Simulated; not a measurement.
# W2O3: one candidate structure

Aim: relax W2O3 from this start, tetradymite type (R-3m, No. 166), and see where it ends.

Program: an electronic-structure code. Level of theory: DFT PBE, scalar-relativistic, plane waves, PAW. These are calculated values, not measurements.

5 further runs of the same task are left out: 5 set aside as unsound or not needed.

**1. Starting point**

It takes space group R-3m (No. 166, trigonal). The conventional cell has a = 3.023 Å, b = 3.023 Å, c = 21.019 Å, α = 90.00°, β = 90.00°, γ = 120.00°. Around W (site symmetry 3m) lie 6 O at 2.12 to 2.24 Å. O (site symmetry -3m) has 6 W at 2.24 Å as nearest neighbours. O (site symmetry 3m) is surrounded by 3 W at 2.12 Å.

Coordinates:

```
W O
1.0
     1.51145    0.87263    7.00632
    -1.51145    0.87263    7.00632
     0.00000   -1.74527    7.00632
W O
2 3
Cartesian
  0.0000 0.0000 8.4076
  0.0000 0.0000 12.6114
  0.0000 0.0000 0.0000
  0.0000 0.0000 4.4035
  0.0000 0.0000 16.6155
```

**2. A first look at the start**

input.yaml reads:

```yaml
crystal:
  lattice:
    - [1.5114468545, 0.8726342483, 7.0063228604]
    - [-1.5114468545, 0.8726342483, 7.0063228604]
    - [0.0, -1.7452684966, 7.0063228604]
  atoms:
    - { symbol: W, position: [0.4, 0.4, 0.4] }
    - { symbol: W, position: [0.6, 0.6, 0.6] }
    - { symbol: O, position: [0.0, 0.0, 0.0] }
    - { symbol: O, position: [0.2095, 0.2095, 0.2095] }
    - { symbol: O, position: [0.7905, 0.7905, 0.7905] }
basis:
  ecutwfc: 420
kpoints:
  mp_grid: { grid: [6, 6, 6] }
hamiltonian:
  xc: pbe
scf:
  occupations: { method: gaussian, width: 0.1 }
  lower_state_search: "off"
output:
  forces: true
  stress: true
  eigenvalues: true
```

Run with:

```
$ dft run input.yaml --threads 1 --pin off --max-ram 2560MiB --backend cpu --events-out ev --progress --plain --runs-dir out
```

Standard output, shortened:

```text
[...]
SCF converged after 8 iterations
Free energy (F): -22468.265959 eV
[...]
E sigma→0 (E₀):  -22468.255854 eV
Entropy (-TS):   -0.020209 eV (-4.042 meV/atom)
Fermi energy:    16.757384 eV
[...]
--- Forces (eV/Å), atoms counted from 1 ---
  atom   1  W      0.00000000    -0.00000000     1.54298320
  atom   2  W      0.00000000     0.00000000    -1.54298320
  atom   3  O      0.00000000     0.00000000     0.00000000
  atom   4  O      0.00000000     0.00000000     1.91849196
  atom   5  O      0.00000000    -0.00000000    -1.91849196
[...]
--- Stress (GPa, compression-positive) ---
      -21.336964       0.000000       0.000000
        0.000000     -21.336964       0.000000
        0.000000       0.000000       6.943147
  P = ⅓ Tr σ = -11.9103 GPa (-119.103 kbar)
--- Band table (eV; the first three rows and the last of 32) ---
[...]
```

Run time: 4.1 s. Hardware: 1 thread of AMD EPYC 7R43 (Zen 3), shared host; peak memory 0.39 GiB.

Read-out: pressure -11.9 GPa, largest force 1.92 eV/Å, gap on this mesh none (metal). With stress or forces this large, a rough relaxation on a coarse mesh goes ahead of the careful one.

(Continued in part 2 of 3.)
